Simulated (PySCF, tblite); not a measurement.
# H₉HfNO₇Si₂, a small molecule taken as a stand-in for a surface group (hafnium silicate): infrared bands, NMR shifts, core binding energies and electronic excitations

Aim: the infrared bands, NMR shifts, core binding energies and electronic excitations of `N[SiH2][O][Hf]([OH])([OH])[O][Si](O)(O)O`.

Computed with tblite 0.8.0 and PySCF 2.14.0; each step states its level. No surroundings beyond the atoms listed, unless a continuum is named. Atoms count from 0, parts from 1.

### 1 The system as given

20 atoms, charge 0, multiplicity 1; geometry: distance geometry start.

### 2 Geometry optimisation with GFN2-xTB

What the job is given:

```
{"job": {"kind": "relax", "xc": "GFN2-xTB", "basis": "xTB"}, "charge": 0, "multiplicity": 1}
O      4.122804     0.889469     0.756401
Si     2.634630     1.791490     0.472408
O      1.622610     0.918372    -0.693525
O      3.006521     3.401159    -0.201040
O      1.771464     1.964230     2.001161
Hf    -0.311276     1.866609     2.233874
O     -0.977633     0.107276     1.357672
O     -0.783493     1.875878     4.231096
O     -1.179434     3.459734     1.294193
Si    -1.007831     3.852442    -0.425912
N     -0.681686     2.358764    -1.379397
H      4.228393    -0.059412     0.618024
H      0.690162     0.654605    -0.534536
H      2.398885     3.970096    -0.661191
H     -1.776874     0.017150     0.826041
H     -0.277785     1.399229     4.919851
H      0.079466     4.786121    -0.593330
H     -2.192654     4.517638    -0.911437
H     -1.480362     2.007710    -1.928271
H      0.227614     2.315379    -1.836526
```

Level: GFN2-xTB geometry optimisation, gas phase.

On the command line:

```console
$ OMP_NUM_THREADS=1 python cluster_run.py task.json out
```

This one command runs all jobs of the session in turn.

Output:

```text
step      E/eV     max force
  0   -1123.19018    3.215
  1   -1123.89322    2.155
  2   -1124.35317    7.284
  3   -1124.83066    1.360
  4   -1124.99517    0.962
  5   -1125.23631    1.360
  6   -1125.33656    0.939
  7   -1125.43401    0.578
  8   -1125.45752    0.411
  9   -1125.49279    0.345
 10   -1125.50984    0.526
 11   -1125.54050    0.708
 12   -1125.57024    0.625
 13   -1125.59884    0.323
 14   -1125.61976    0.344
 15   -1125.64224    0.473
 16   -1125.67302    0.574
 17   -1125.70289    0.439
 18   -1125.72699    0.347
 19   -1125.74508    0.331
 20   -1125.76384    0.503
 21   -1125.78427    0.679
 22   -1125.81840    0.588
 23   -1125.85135    0.434
 24   -1125.88065    0.441
 25   -1125.90394    0.579
 26   -1125.94828    0.733
 27   -1125.98096    0.925
 28   -1126.02664    0.629
 29   -1126.05240    0.404
 30   -1126.08244    0.501
 31   -1126.11155    0.654
 32   -1126.14666    0.630
 33   -1126.17344    0.630
 34   -1126.18242    0.683
 35   -1126.20563    0.928
 36   -1126.22788    0.447
 37   -1126.24355    0.441
 38   -1126.26235    0.478
 39   -1126.27582    0.428
 40   -1126.30372    0.456
 41   -1126.32326    0.339
 42   -1126.34256    0.294
 43   -1126.35875    0.361
 44   -1126.36526    0.633
 45   -1126.38916    0.371
 46   -1126.40609    0.300
 47   -1126.42838    0.380
 48   -1126.44105    0.279
 49   -1126.46498    0.435
 50   -1126.47973    0.339
 51   -1126.48970    0.483
 52   -1126.50238    0.276
 53   -1126.51446    0.299
 54   -1126.52660    0.326
 55   -1126.54391    0.474
 56   -1126.56167    0.386
 57   -1126.57896    0.532
 58   -1126.58659    0.590
 59   -1126.60470    0.446
 60   -1126.61715    0.338
 61   -1126.63661    0.247
 62   -1126.65397    0.326
 63   -1126.66645    0.358
 64   -1126.68106    0.333
 65   -1126.69734    0.336
 66   -1126.67147    1.507
 67   -1126.71170    0.558
 68   -1126.71811    0.394
 69   -1126.72798    0.208
 70   -1126.74001    0.336
 71   -1126.75555    0.595
 72   -1126.78200    0.471
 73   -1126.79433    0.382
 74   -1126.80262    0.348
 75   -1126.81228    0.270
 76   -1126.82409    0.273
 77   -1126.83753    0.306
 78   -1126.84852    0.299
 79   -1126.85815    0.218
 80   -1126.86571    0.341
 81   -1126.87077    0.405
 82   -1126.87851    0.216
 83   -1126.88545    0.220
 84   -1126.89201    0.233
 85   -1126.90074    0.205
 86   -1126.90960    0.188
 87   -1126.91622    0.168
 88   -1126.91918    0.343
 89   -1126.92413    0.164
 90   -1126.92836    0.157
 91   -1126.93578    0.129
 92   -1126.93794    0.167
 93   -1126.94236    0.221
 94   -1126.94532    0.167
 95   -1126.94914    0.173
 96   -1126.95321    0.131
 97   -1126.95776    0.181
 98   -1126.96232    0.279
 99   -1126.96621    0.143
100   -1126.97104    0.133
101   -1126.97382    0.161
102   -1126.97852    0.180
103   -1126.98230    0.165
104   -1126.98689    0.214
105   -1126.99191    0.183
106   -1126.99492    0.242
107   -1126.99957    0.199
108   -1127.00190    0.115
109   -1127.00444    0.092
110   -1127.00551    0.106
111   -1127.00868    0.166
112   -1127.01114    0.168
113   -1127.01378    0.124
114   -1127.01554    0.077
115   -1127.01714    0.088
116   -1127.01897    0.162
117   -1127.02085    0.206
118   -1127.02321    0.122
119   -1127.02511    0.083
120   -1127.02628    0.084
121   -1127.02714    0.078
122   -1127.02811    0.087
123   -1127.02892    0.065
124   -1127.02979    0.075
125   -1127.03072    0.094
126   -1127.03186    0.125
127   -1127.03296    0.119
128   -1127.03434    0.113
129   -1127.03564    0.135
130   -1127.03661    0.104
131   -1127.03744    0.133
132   -1127.03815    0.094
133   -1127.03888    0.094
134   -1127.03974    0.105
135   -1127.04056    0.090
136   -1127.04134    0.077
137   -1127.04206    0.077
138   -1127.04261    0.064
139   -1127.04305    0.052
140   -1127.04355    0.059
141   -1127.04399    0.047
142   -1127.04434    0.045
143   -1127.04464    0.053
144   -1127.04502    0.055
145   -1127.04562    0.072
146   -1127.04645    0.084
147   -1127.04737    0.079
148   -1127.04817    0.065
149   -1127.04875    0.085
150   -1127.04928    0.066
151   -1127.04985    0.056
152   -1127.05046    0.059
153   -1127.05072    0.055
154   -1127.05105    0.043
155   -1127.05177    0.074
156   -1127.05231    0.088
157   -1127.05306    0.079
158   -1127.05350    0.051
159   -1127.05384    0.038
160   -1127.05415    0.050
161   -1127.05447    0.053
162   -1127.05478    0.047
163   -1127.05511    0.039
164   -1127.05555    0.074
165   -1127.05613    0.114
166   -1127.05692    0.123
167   -1127.05774    0.074
168   -1127.05863    0.076
169   -1127.05942    0.082
170   -1127.06045    0.114
171   -1127.06133    0.089
172   -1127.06196    0.071
173   -1127.06251    0.058
174   -1127.06321    0.071
175   -1127.06464    0.091
176   -1127.06680    0.108
177   -1127.06941    0.106
178   -1127.07137    0.190
179   -1127.07007    0.324
180   -1127.07501    0.178
181   -1127.07587    0.280
182   -1127.07829    0.085
183   -1127.08038    0.130
184   -1127.08314    0.134
185   -1127.08639    0.167
186   -1127.08812    0.109
187   -1127.08968    0.125
188   -1127.09150    0.148
189   -1127.09259    0.158
190   -1127.09494    0.126
191   -1127.09826    0.161
192   -1127.09977    0.195
193   -1127.10228    0.160
194   -1127.10502    0.164
195   -1127.10767    0.149
196   -1127.11041    0.193
197   -1127.11230    0.189
198   -1127.11443    0.198
199   -1127.11617    0.139
200   -1127.11860    0.097
201   -1127.11860    0.097
202   -1127.12834    0.141
203   -1127.13098    0.137
204   -1127.13173    0.272
205   -1127.13301    0.072
206   -1127.13214    0.190
207   -1127.13321    0.135
208   -1127.13255    0.236
209   -1127.13432    0.065
210   -1127.13446    0.079
211   -1127.13480    0.079
212   -1127.13464    0.095
213   -1127.13507    0.057
214   -1127.13513    0.067
215   -1127.13532    0.024
216   -1127.13540    0.043
217   -1127.13547    0.022
218   -1127.13546    0.064
219   -1127.13553    0.014
220   -1127.13553    0.005
```

Step by step:

```
step  energy from step 0 (eV)  largest force (eV/Å)
   0                   0.0000                3.2152
   9                  -2.3026                0.3458
  18                  -2.5368                0.3480
  27                  -2.7908                0.9250
  36                  -3.0377                0.4476
  45                  -3.1990                0.3710
  54                  -3.3364                0.3256
  63                  -3.4763                0.3577
  72                  -3.5918                0.4709
  81                  -3.6806                0.4050
  90                  -3.7382                0.1573
  99                  -3.7760                0.1431
 108                  -3.8117                0.1148
 117                  -3.8307                0.2053
 126                  -3.8417                0.1252
 135                  -3.8504                0.0901
 144                  -3.8548                0.0555
 153                  -3.8605                0.0544
 162                  -3.8646                0.0470
 171                  -3.8711                0.0885
 180                  -3.8848                0.1779
 189                  -3.9024                0.1589
 198                  -3.9243                0.1974
 207                  -3.9430                0.1344
 216                  -3.9452                0.0426
 220                  -3.9453                0.0046
```

Distances of close pairs at the start and the end, largest changes first:

```csv
bond,before (Å),after (Å),change (Å)
Hf5–N10,3.665,2.326,-1.339
O2–Hf5,3.634,2.340,-1.294
Si1–Hf5,3.433,2.768,-0.666
Hf5–Si9,3.392,2.785,-0.607
Hf5–H14,2.748,2.339,-0.408
Hf5–H15,2.727,2.397,-0.330
O8–Si9,1.773,1.578,-0.195
Si1–O4,1.764,1.570,-0.194
```

Bonds that formed: O2–Hf5, Hf5–N10.

### 3 Infrared spectrum: GFN2-xTB

What the job is given:

```
{"job": {"kind": "ir", "xc": "GFN2-xTB", "basis": "xTB"}, "charge": 0, "multiplicity": 1}
O      2.578731    -1.320498     1.442919
Si     2.053257    -0.558687     0.097137
O      0.789205    -1.539572    -0.470886
O      3.311281    -0.582341    -0.940950
O      1.241051     0.767018     0.312624
Hf    -0.609580    -0.007526     0.612045
O     -2.034390    -1.147257     0.110744
O     -0.359219    -0.850937     2.281368
O     -1.729245     1.596261     1.076718
Si    -2.208659     2.058230    -0.353571
N     -1.185458     0.983811    -1.412272
H      3.519300    -1.422899     1.563753
H      0.980842    -2.473252    -0.614233
H      3.291869     0.007620    -1.688043
H     -2.427420    -1.442866     0.940883
H      0.579400    -0.977685     2.453240
H     -1.818648     3.420030    -0.734428
H     -3.607103     1.761233    -0.680122
H     -1.737492     0.268345    -1.882423
H     -0.627723     1.460973    -2.114504
```

With the program's defaults for keys left out, this is: GFN2-xTB harmonic vibrations, gas phase.

Output:

```text
mode    cm-1     km/mol
  1      34.7      0.05
  2      43.3      0.32
  3      62.0      2.97
  4      89.2      2.82
  5      98.3      2.64
  6     115.9      7.28
  7     127.1      9.58
  8     131.1     13.83
  9     144.2      9.37
 10     162.6     16.70
 11     191.9      5.47
 12     198.0      8.99
 13     211.1     37.21
 14     236.2     11.00
 15     245.1     31.61
 16     250.6     29.13
 17     264.6     17.75
 18     282.4     63.79
 19     288.6    142.20
 20     303.3    139.39
 21     337.5     48.56
 22     345.6    215.48
 23     388.4    117.93
 24     415.9    152.89
 25     433.5     86.55
 26     462.6     52.88
 27     479.1     48.59
 28     550.9     91.60
 29     566.7     32.36
 30     602.8    191.04
 31     622.6    192.08
 32     647.7    209.86
 33     685.9    218.81
 34     733.0    244.16
 35     738.4     29.46
 36     801.1    360.96
 37     807.4    108.19
 38     836.0     75.74
 39     838.4     64.63
 40     859.5    183.05
 41     890.4    235.44
 42     917.0    307.25
 43    1061.2    400.31
 44    1133.6    511.20
 45    1488.3     63.75
 46    2210.8    465.20
 47    2238.7    167.48
 48    3345.1      7.94
 49    3385.4      1.11
 50    3489.5     16.19
 51    3557.3      8.57
 52    3591.4     17.05
 53    3677.7     46.86
 54    3700.2     34.44
```

The strongest bands and the atoms that carry them:

```
cm⁻¹  km/mol                                 atoms
 733   244.2                    H17 44 %, H16 44 %
 801   361.0  H17 24 %, H16 23 %, O0 14 %, O3 12 %
 917   307.2  Si1 42 %, O0 22 %, O3 18 %, H13 15 %
1061   400.3                     O8 63 %, Si9 35 %
1134   511.2                     O4 50 %, Si1 43 %
2211   465.2                    H16 53 %, H17 43 %
```

### 4 Shielding tensors: PBE0/def2-SVP+pcSseg-1

Same as in step 3 but for these lines:

```diff
@@ -1,2 +1,2 @@
-{"job": {"kind": "ir", "xc": "GFN2-xTB", "basis": "xTB"}, "charge": 0, "multiplicity": 1}
+{"job": {"kind": "nmr", "xc": "PBE0", "basis": {"default": "pcSseg-1", "Hf": "def2-SVP"}}, "charge": 0, "multiplicity": 1}
 O      2.578731    -1.320498     1.442919
```

Level: GIAO PBE0/pcSseg-1 Hf:def2-SVP NMR shielding, scalar relativity only through core potentials, gas phase.

Output:

```text
coarse grid: 85296 points
cycle   1  E = -1212.5836672213  dE = -1.077e+01  |g| = 1.897e+00  |ddm| = 8.366e+00
cycle   2  E = -1211.7391569214  dE =  8.445e-01  |g| = 2.833e+00  |ddm| = 4.317e+00
cycle   3  E = -1213.2544869123  dE = -1.515e+00  |g| = 4.377e-01  |ddm| = 3.133e+00
cycle   4  E = -1213.2858566867  dE = -3.137e-02  |g| = 1.551e-01  |ddm| = 3.905e-01
cycle   5  E = -1213.2897966907  dE = -3.940e-03  |g| = 4.380e-02  |ddm| = 1.162e-01
cycle   6  E = -1213.2901529192  dE = -3.562e-04  |g| = 1.276e-02  |ddm| = 4.033e-02
cycle   7  E = -1213.2901804482  dE = -2.753e-05  |g| = 4.017e-03  |ddm| = 1.039e-02
cycle   8  E = -1213.2901832628  dE = -2.815e-06  |g| = 8.997e-04  |ddm| = 3.362e-03
final grid: 177024 points
cycle   9  E = -1213.2901233563  dE = -1.987e-07  |g| = 1.422e-03  |ddm| = 3.458e-03
cycle  10  E = -1213.2901227417  dE =  6.145e-07  |g| = 2.337e-03  |ddm| = 2.511e-03
cycle  11  E = -1213.2901237299  dE = -9.881e-07  |g| = 2.250e-04  |ddm| = 1.557e-03
cycle  12  E = -1213.2901237396  dE = -9.745e-09  |g| = 3.735e-05  |ddm| = 1.806e-04
cycle  13  E = -1213.2901237399  dE = -2.419e-10  |g| = 1.281e-05  |ddm| = 3.496e-05
converged SCF energy = -1213.2901237399

GIAO shielding tensors (ppm)
atom      isotropic    diamagn.    paramagn.     s11        s22        s33       span
  0 O      289.628     389.307     -99.679    260.405    273.699    334.780     74.375
  1 Si     419.857     883.762    -463.904    367.192    423.547    468.833    101.641
  2 O      256.863     399.359    -142.497    238.527    250.647    281.414     42.887
  3 O      282.143     388.654    -106.511    257.760    266.425    322.243     64.483
  4 O      129.456     403.141    -273.686     69.374    104.040    214.953    145.579
  5 Hf         nan         nan         nan        nan        nan        nan        nan
  6 O      106.462     396.161    -289.700    -67.129    105.391    281.122    348.252
  7 O       75.569     397.489    -321.920   -165.013     87.645    304.076    469.090
  8 O      132.322     398.804    -266.482     -0.227    118.346    278.848    279.075
  9 Si     396.570     880.554    -483.984    343.613    399.454    446.644    103.031
 10 N      228.164     327.038     -98.874    212.589    224.228    247.675     35.086
 11 H       29.248      28.945       0.304     20.685     23.124     43.935     23.250
 12 H       28.414      32.150      -3.735     20.869     23.280     41.094     20.225
 13 H       29.435      33.007      -3.571     21.231     24.093     42.982     21.751
 14 H       26.768      33.012      -6.244     23.534     24.852     31.917      8.383
 15 H       25.444      32.969      -7.525     20.019     26.173     30.139     10.120
 16 H       26.618      28.902      -2.285     23.344     24.155     32.354      9.011
 17 H       26.440      28.247      -1.807     23.200     24.093     32.028      8.828
 18 H       29.552      33.693      -4.141     24.591     26.037     38.027     13.436
 19 H       30.469      34.184      -3.715     25.059     26.317     40.030     14.971
```

Wall time 1.9 min (1 thread of Intel Xeon Platinum 8259CL at 2.50GHz, shared host); peak memory 1.4 GiB.

The references, computed at this level on geometries of the same kind, shield at (ppm): 1H TMS 31.72, 29Si TMS 349.2, 15N NH3 267.7, 17O H2O 336.1. Their shielding less the atom's gives the shift. The references are single molecules in the gas phase, so shifts against H2O, NH3, PH3, H3PO4 or CFCl3 are not on the usual liquid scales and can be off by tens of ppm.

| atoms | environment | σ (ppm) | δ (ppm) |
| --- | --- | --- | --- |
| H15 | hydrogen on an oxygen bonded to Hf | 25.44 | 6.27 |
| H17 |  | 26.44 | 5.28 |
| H16 |  | 26.62 | 5.10 |
| H14 | hydrogen on an oxygen bonded to Hf | 26.77 | 4.95 |
| H12 | hydrogen on an oxygen bonded to Hf, Si | 28.41 | 3.30 |
| H11 | hydrogen on an oxygen bonded to Si | 29.25 | 2.47 |
| H13 | hydrogen on an oxygen bonded to Si | 29.44 | 2.28 |
| H18 | hydrogen on a nitrogen bonded to Hf, Si | 29.55 | 2.17 |
| H19 | hydrogen on a nitrogen bonded to Hf, Si | 30.47 | 1.25 |
| O7 | oxygen bonded to Hf, H | 75.6 | 260.5 |
| O6 | oxygen bonded to Hf, H | 106.5 | 229.6 |
| O4 | oxygen bonded to Hf, Si | 129.5 | 206.6 |
| O8 | oxygen bonded to Hf, Si | 132.3 | 203.8 |
| O2 | oxygen bonded to Hf, Si, H | 256.9 | 79.2 |
| O3 | oxygen bonded to Si, H | 282.1 | 53.9 |
| O0 | oxygen bonded to Si, H | 289.6 | 46.5 |
| Si9 |  | 396.6 | -47.4 |
| Si1 |  | 419.9 | -70.7 |
| N10 | nitrogen bonded to Hf, Si, 2 H | 228.2 | 39.6 |

Atoms past Kr carry core potentials, so their printed shieldings have no meaning and are left out of the table.

Charges from the same density, by scheme (e):

```csv
atoms,Mulliken,ESP fit
O0,-0.57,-0.80
Si1,1.30,1.14
O2,-0.63,-0.77
O3,-0.55,-0.76
O4,-0.74,-0.72
Hf5,1.34,1.69
O6,-0.58,-0.88
O7,-0.55,-0.85
O8,-0.72,-0.65
Si9,0.89,0.77
N10,-0.78,-0.92
```

Mayer bond orders: O0–Si1 0.99, Si1–O2 0.78, Si1–O3 1.07, Si1–O4 1.18, O4–Hf5 0.68, Hf5–O6 1.07, Hf5–O7 1.14, Hf5–O8 0.77, O8–Si9 1.13, Si9–N10 0.78, O2–Hf5 0.23, Hf5–N10 0.20.

With diffuse functions Mulliken charges and Mayer bond orders lose their meaning; the other schemes are steadier.

[end of part 1 of 3]
